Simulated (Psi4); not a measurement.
# SnH3 (SMILES [SnH3]): U-revPBE/def2-TZVP (core potential)

What is the vertical doublet–quartet gap of SnH3 at U-revPBE/def2-TZVP (core potential)? 

Program for the calculation: Psi4 1.11.

1 further run of the same task is left out (set aside as unsound or not needed).

## Step 1: The structure to begin with

SnH3 has 4 atoms, charge 0, and is taken as a doublet. SMILES: `[SnH3]`. The coordinates come from a PBE0-D4/def2-TZVP relaxation.

Bond lengths: Sn1–H2 1.715 Å, Sn1–H3 1.715 Å, Sn1–H4 1.715 Å. Angles: H2–Sn1–H3 109.6°, H2–Sn1–H4 109.6°, H3–Sn1–H4 109.6°.

## Step 2: Energy and forces at U-revPBE/def2-TZVP (core potential)

input.in

```
memory 1600 MB

molecule {
  0 2
  Sn     0.280200    -0.211600    -0.271700
  H      1.055200     0.011000     1.241700
  H     -1.125000    -1.172200    -0.064000
  H     -0.154900     1.312500    -0.926300
  symmetry c1
}

set {
  basis def2-TZVP
  reference uks
  puream true
  e_convergence 1e-09
  d_convergence 1e-08
  scf_type pk
  dft_radial_points 99
  dft_spherical_points 590
  maxiter 200
}

result = gradient('revpbe')
```

On the command line:

```sh
$ psi4 input.in input.out -n 1
```

input.out:

```text
[...]
    !!!  WARNING: ECP capability is in beta. Please check occupations closely.  !!!
[...]
  Running in c1 symmetry.
[...]
  Nuclear repulsion =   20.933398960836097
[...]
  Multiplicity = 2
[...]
  Nalpha       = 13
  Nbeta        = 12
[...]
    Number of basis functions: 68
[...]
 WARNING: Atomic UHF is not converging! Try casting from a smaller basis or call Rob at CCMST.
   -------------------------
[...]
   @UKS iter   1:  -215.88525930105519   -9.64512e-01   9.64680e-03 DIIS/ADIIS
[...]
   @UKS iter  12:  -216.08776887628977   -6.25278e-13   1.24487e-09 DIIS
[...]
   @S^2 Observed:                7.515490476E-01
[...]
    Orbital Energies [Eh]
    ---------------------
    Alpha Occupied:
       1A     -4.894097     2A     -3.277141     3A     -3.272065
       4A     -3.272065     5A     -0.938379     6A     -0.938378
       7A     -0.938236     8A     -0.933441     9A     -0.933440
      10A     -0.466475    11A     -0.295210    12A     -0.295208
      13A     -0.187860
    Alpha Virtual:
      14A     -0.012173    15A     -0.000648    16A     -0.000646
      17A      0.074642    18A      0.074643    19A      0.078876
      20A      0.118962    21A      0.132028    22A      0.132028
      23A      0.232451    24A      0.269955    25A      0.269955
[...]
  @UKS Final Energy:  -216.08776887628977
   => Energetics <=
    Nuclear Repulsion Energy =             20.9333989608360973
    One-Electron Energy =                -419.5798877150889439
    Two-Electron Energy =                 201.7080460588795745
    DFT Exchange-Correlation Energy =     -19.1493261809164856
    Empirical Dispersion Energy =           0.0000000000000000
    VV10 Nonlocal Energy =                  0.0000000000000000
    Total Energy =                       -216.0877688762897719
[...]
 Multipole Moments:
 ------------------------------------------------------------------------------------
     Multipole            Electronic (a.u.)      Nuclear  (a.u.)        Total (a.u.)
 ------------------------------------------------------------------------------------
 L = 1.  Multiply by 2.5417464519 to convert [e a0] to [Debye]
 Dipole X            :          1.6717912           -1.6005023            0.0712889
 Dipole Y            :         -1.2336738            1.1810334           -0.0526404
 Dipole Z            :         -1.6736733            1.6023052           -0.0713681
 Magnitude           :                                                    0.1137828
[...]
  -Total Gradient:
     Atom            X                  Y                   Z
    ------   -----------------  -----------------  -----------------
       1       -0.003276446420     0.002404142486     0.003282258282
       2       -0.002094534206    -0.000694928797    -0.004358014847
       3        0.004058572804     0.002644697234    -0.000676288231
       4        0.001314576237    -0.004355321306     0.001751336287
[...]
```

It took 11 s on 1 thread of Intel Xeon 6975P-C (Granite Rapids), shared host; peak memory 0.67 GiB.

## Step 3: The quartet

h3sn.xyz

```xyz
4
H3Sn
Sn     0.280200    -0.211600    -0.271700
H      1.055200     0.011000     1.241700
H     -1.125000    -1.172200    -0.064000
H     -0.154900     1.312500    -0.926300
```

run_ase.py

```python
import numpy as np
from ase.calculators.psi4 import Psi4
from ase.io import read

atoms = read('h3sn.xyz')
calc = Psi4(atoms=atoms, method='revpbe', basis='def2-TZVP', memory='1600MB', num_threads=1, charge=0, multiplicity=4, label='h3sn', reference='uks')
calc.psi4.set_options({'puream': True, 'e_convergence': 1e-09, 'd_convergence': 1e-08, 'scf_type': 'pk', 'dft_radial_points': 99, 'dft_spherical_points': 590, 'maxiter': 200})
atoms.calc = calc

forces = atoms.get_forces()
print(f'energy: {atoms.get_potential_energy():.6f} eV')
print('forces / eV A^-1')
print(np.round(forces, 5))
```

On the command line:

```sh
$ python run_ase.py
```

h3sn.dat (excerpt; [...] marks lines left out):

```text
[...]
    !!!  WARNING: ECP capability is in beta. Please check occupations closely.  !!!
[...]
  Running in c1 symmetry.
[...]
  Nuclear repulsion =   20.933398960836097
[...]
  Multiplicity = 4
[...]
  Nalpha       = 14
  Nbeta        = 11
[...]
    Number of basis functions: 68
[...]
 WARNING: Atomic UHF is not converging! Try casting from a smaller basis or call Rob at CCMST.
   -------------------------
[...]
   @UKS iter   1:  -215.61224988219604   -6.91423e-01   9.94052e-03 DIIS/ADIIS
[...]
   @UKS iter  23:  -215.83730018040728   -7.07701e-12   8.15213e-09 DIIS
[...]
   @S^2 Observed:                3.753045105E+00
[...]
  @UKS Final Energy:  -215.83730018040728
   => Energetics <=
    Nuclear Repulsion Energy =             20.9333989608360973
    One-Electron Energy =                -418.8186649666005223
    Two-Electron Energy =                 201.1855617793493138
    DFT Exchange-Correlation Energy =     -19.1375959539921716
    Empirical Dispersion Energy =           0.0000000000000000
    VV10 Nonlocal Energy =                  0.0000000000000000
    Total Energy =                       -215.8373001804072828
[...]
 Multipole Moments:
 ------------------------------------------------------------------------------------
     Multipole            Electronic (a.u.)      Nuclear  (a.u.)        Total (a.u.)
 ------------------------------------------------------------------------------------
 L = 1.  Multiply by 2.5417464519 to convert [e a0] to [Debye]
 Dipole X            :          1.3517414           -1.6005023           -0.2487609
 Dipole Y            :         -1.6056058            1.1810334           -0.4245724
 Dipole Z            :         -1.7183003            1.6023052           -0.1159951
 Magnitude           :                                                    0.5055676
[...]
  -Total Gradient:
     Atom            X                  Y                   Z
    ------   -----------------  -----------------  -----------------
       1       -0.069889397844    -0.055235547095     0.005858388884
       2       -0.020493485898     0.003170580320    -0.018363517856
       3        0.089713685713     0.071665971205    -0.007062155235
       4        0.000670047663    -0.019604212834     0.019566129686
[...]
```

The script printed:

```text
energy: -5873.232094 eV
forces / eV A^-1
[[ 3.59386  2.84033 -0.30125]
 [ 1.05382 -0.16304  0.94429]
 [-4.61326 -3.68521  0.36315]
 [-0.03446  1.00809 -1.00613]]
```

It took 16 s on 1 thread of Intel Xeon 6975P-C (Granite Rapids), shared host; peak memory 0.69 GiB.

## Step 4: Summary of results

Level: U-revPBE/def2-TZVP (core potential).

| quantity | value |
| --- | --- |
| doublet: total energy | -216.08777 Eh |
| doublet: dipole moment | 0.29 D |
| doublet: HOMO energy (highest over α and β) | -5.11 eV |
| doublet: LUMO energy (lowest over α and β) | -3.83 eV |
| doublet: ⟨S²⟩ | 0.752 |
| doublet: largest force on an atom | 0.269 eV/Å |
| quartet: total energy | -215.83730 Eh |
| quartet: dipole moment | 1.29 D |
| quartet: HOMO energy (highest over α and β) | -1.54 eV |
| quartet: ⟨S²⟩ | 3.753 |
| quartet: largest force on an atom | 5.916 eV/Å |
| vertical energy of the quartet above the doublet | 6.816 eV |

**Reading.** At this shape the quartet lies 6.82 eV (658 kJ/mol) above the doublet. The largest force (doublet) is 0.27 eV/Å: the shape isn't a stationary point for this species at this level.
